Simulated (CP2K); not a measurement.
**SiH3TeO3 (SMILES O[Si](O)(O)[Te]) at PM3**

Aim: the energy change on altering one bond length of SiH3TeO3 at PM3, from 2 runs. 

Program for the calculation: CP2K 2026.2.

3 further runs of the same task are left out: 1 that didn't finish, 2 set aside as unsound or not needed.

## (1) Starting point

SiH3TeO3: 8 atoms, total charge 0, spin state doublet. As SMILES, `O[Si](O)(O)[Te]`. Geometry: a GFN2-xTB relaxation, a rough one for these elements and not checked as a minimum. This is one conformer, not always the lowest.

Bond lengths: O1–Si2 1.635 Å, Si2–O3 1.624 Å, Si2–O4 1.622 Å, Si2–Te5 2.470 Å, O1–H6 0.952 Å, O3–H7 0.952 Å, O4–H8 0.954 Å. Angles: O1–Si2–O3 104.6°, O1–Si2–O4 113.8°, O1–Si2–Te5 111.4°, O3–Si2–O4 106.6°, O3–Si2–Te5 115.9°, O4–Si2–Te5 104.8°, Si2–O1–H6 119.1°, Si2–O3–H7 118.5°, Si2–O4–H8 117.9°.

## (2) The energy at PM3

File qs.inp:

```
&GLOBAL
   PROJECT qs
   RUN_TYPE ENERGY
   PRINT_LEVEL MEDIUM
&END GLOBAL

&FORCE_EVAL
   METHOD QS
   &DFT
      MULTIPLICITY 2
      UKS T
      ! Quickstep
      &QS
         METHOD PM3
         EPS_DEFAULT 1.0E-10
         &SE
            &COULOMB
               CUTOFF [angstrom] 50
               RC_RANGE [angstrom] 0
            &END COULOMB
            &EXCHANGE
               CUTOFF [angstrom] 50
               RC_RANGE [angstrom] 0
            &END EXCHANGE
         &END SE
      &END QS
      ! isolated system
      &POISSON
         PERIODIC NONE
         POISSON_SOLVER ANALYTIC
      &END POISSON
      ! SCF settings
      &SCF
         SCF_GUESS ATOMIC
         EPS_SCF 1.0E-07
         MAX_SCF 30
         &OT
            MINIMIZER DIIS
            PRECONDITIONER FULL_ALL
         &END OT
         &OUTER_SCF
            EPS_SCF 1.0E-07
            MAX_SCF 8
         &END OUTER_SCF
      &END SCF
      ! extra output
      &PRINT
         &MOMENTS
            PERIODIC F
            REFERENCE COM
            MAX_MOMENT 1
         &END MOMENTS
         &MO_CUBES
            NLUMO 1
            NHOMO -1
            WRITE_CUBE F
         &END MO_CUBES
         &HIRSHFELD OFF
         &END HIRSHFELD
      &END PRINT
   &END DFT
   ! atoms, cell and kinds
   &SUBSYS
      &CELL
         ABC 19.5 19.6 19.3
         PERIODIC NONE
      &END CELL
      &COORD
         O      8.900170    10.861185    11.292640
         Si     9.430840    10.105235     9.943950
         O     10.887260     9.515155    10.352730
         O      8.521960     8.835445     9.504710
         Te     9.387880    11.615325     7.989840
         H      8.013890    11.209045    11.310160
         H     11.486110    10.076435    10.834370
         H      8.731500     7.984675     9.881520
      &END COORD
   &END SUBSYS
&END FORCE_EVAL
```

Command:

```bash
$ OMP_NUM_THREADS=1 cp2k.psmp qs.inp > qs.out
```

The log of the run:

```text
CP2K| version string:                                       CP2K version 2026.2
[...]
 GLOBAL| Method name                                                        CP2K
[...]
 GLOBAL| Run type                                                         ENERGY
[...]
                             - Atoms:                                          8
[...]
                             - Spherical basis functions:                     23
[...]
 Number of electrons:                                                         16
[...]
     1 OT DIIS     0.15E+00    0.0     0.18411201       -38.5898326881 -3.86E+01
[...]
    10 OT DIIS     0.15E+00    0.0     0.00000009       -43.1275782828 -5.27E-11
  *** SCF run converged in    10 steps ***
  Core-core repulsion energy [eV]:                           2039.09564561006391
  Core Hamiltonian energy [eV]:                             -1953.15593213525767
  Two-electron integral energy [eV]:                        -2519.00160186324501
  Electronic energy [eV]:                                   -3212.65673306687995
  Total energy [eV]:                                        -1173.56108745681627
  Atomic reference energy [eV]:                              1164.39397320339526
  Heat of formation [kcal/mol]:                              -211.39869347057999
[...]
 SE_DIPOLE| Moment [Debye]          0.04217285      -0.43597559      -0.97420674
 SE_DIPOLE| Derivative [a.u.]       0.00000000       0.00000000       0.00000000
 *** WARNING in qs_scf_post_se.F:140 :: Printing of MO cube files not ***
 *** implemented for Semi-Empirical method.                           ***
 ENERGY| Total FORCE_EVAL ( QS ) energy [hartree]            -43.127578282795021
[...]
```

It took 0.99 s on 1 thread of Arm Neoverse V2, shared host.

## (3) The distorted shape at the same level

File gas.inp:

```
&GLOBAL
   PROJECT_NAME gas
   RUN_TYPE ENERGY
   PRINT_LEVEL MEDIUM
&END GLOBAL

&FORCE_EVAL
   METHOD QUICKSTEP
   &DFT
      MULTIPLICITY 2
      SPIN_POLARIZED T
      &QS
         METHOD PM3
         EPS_DEFAULT 1.0E-10
         &SE
            &COULOMB
               CUTOFF [angstrom] 50
               RC_RANGE [angstrom] 0
            &END COULOMB
            &EXCHANGE
               CUTOFF [angstrom] 50
               RC_RANGE [angstrom] 0
            &END EXCHANGE
         &END SE
      &END QS
      &POISSON
         PERIODIC NONE
         POISSON_SOLVER ANALYTIC
      &END POISSON
      &SCF
         SCF_GUESS ATOMIC
         EPS_SCF 1.0E-07
         MAX_SCF 30
         &OT
            MINIMIZER DIIS
            PRECONDITIONER FULL_ALL
         &END OT
         &OUTER_SCF
            EPS_SCF 1.0E-07
            MAX_SCF 8
         &END OUTER_SCF
      &END SCF
      &PRINT
         &MOMENTS
            PERIODIC F
            REFERENCE COM
            MAX_MOMENT 1
         &END MOMENTS
         &MO_CUBES
            NLUMO 1
            NHOMO -1
            WRITE_CUBE F
         &END MO_CUBES
         &HIRSHFELD OFF
         &END HIRSHFELD
      &END PRINT
   &END DFT
   &SUBSYS
      &CELL
         ABC 19.6 19.6 19.3
         PERIODIC NONE
      &END CELL
      &COORD
         O      8.877344    10.861185    11.292640
         Si     9.408014    10.105235     9.943950
         O     11.010086     9.456143    10.393611
         O      8.499134     8.835445     9.504710
         Te     9.365054    11.615325     7.989840
         H      7.991064    11.209045    11.310160
         H     11.608936    10.017423    10.875251
         H      8.708674     7.984675     9.881520
      &END COORD
   &END SUBSYS
&END FORCE_EVAL
```

Command:

```bash
$ OMP_NUM_THREADS=1 cp2k.psmp -i gas.inp -o gas.out
```

The log of the run:

```text
CP2K| version string:                                       CP2K version 2026.2
[...]
 GLOBAL| Method name                                                        CP2K
[...]
 GLOBAL| Run type                                                         ENERGY
[...]
                             - Atoms:                                          8
[...]
                             - Spherical basis functions:                     23
[...]
 Number of electrons:                                                         16
[...]
     1 OT DIIS     0.15E+00    0.0     0.18393186       -38.6169593388 -3.86E+01
[...]
    12 OT DIIS     0.15E+00    0.0     0.00000009       -43.1250109152 -1.23E-10
  *** SCF run converged in    12 steps ***
  Core-core repulsion energy [eV]:                           2005.08835485657482
  Core Hamiltonian energy [eV]:                             -1949.72148589079529
  Two-electron integral energy [eV]:                        -2457.71618959742364
  Electronic energy [eV]:                                   -3178.57958068950711
  Total energy [eV]:                                        -1173.49122583293229
  Atomic reference energy [eV]:                              1164.39397320339526
  Heat of formation [kcal/mol]:                              -209.78764602374571
[...]
 SE_DIPOLE| Moment [Debye]          0.56412116      -0.86072124      -0.48141728
 SE_DIPOLE| Derivative [a.u.]       0.00000000       0.00000000       0.00000000
 *** WARNING in qs_scf_post_se.F:140 :: Printing of MO cube files not ***
 *** implemented for Semi-Empirical method.                           ***
 ENERGY| Total FORCE_EVAL ( QS ) energy [hartree]            -43.125010915245753
[...]
```

Wall time 1 s (1 thread of Arm Neoverse V2, shared host).

## (4) What came out

Level: PM3.

```
                                                          quantity            value
                                         first shape: total energy     -43.12758 Eh
                                        first shape: dipole moment           1.07 D
                                    first shape: heat of formation  -211.4 kcal/mol
                                     distorted shape: total energy     -43.12501 Eh
                                    distorted shape: dipole moment           1.14 D
                                distorted shape: heat of formation  -209.8 kcal/mol
energy change with the Si2–O3 bond stretched from 1.624 to 1.786 Å         0.070 eV
```

**Reading.** With the Si2–O3 bond stretched from 1.624 to 1.786 Å the energy rises by 0.07 eV (1.6 kcal/mol). The first shape isn't relaxed at this level, so the change isn't measured from a minimum.
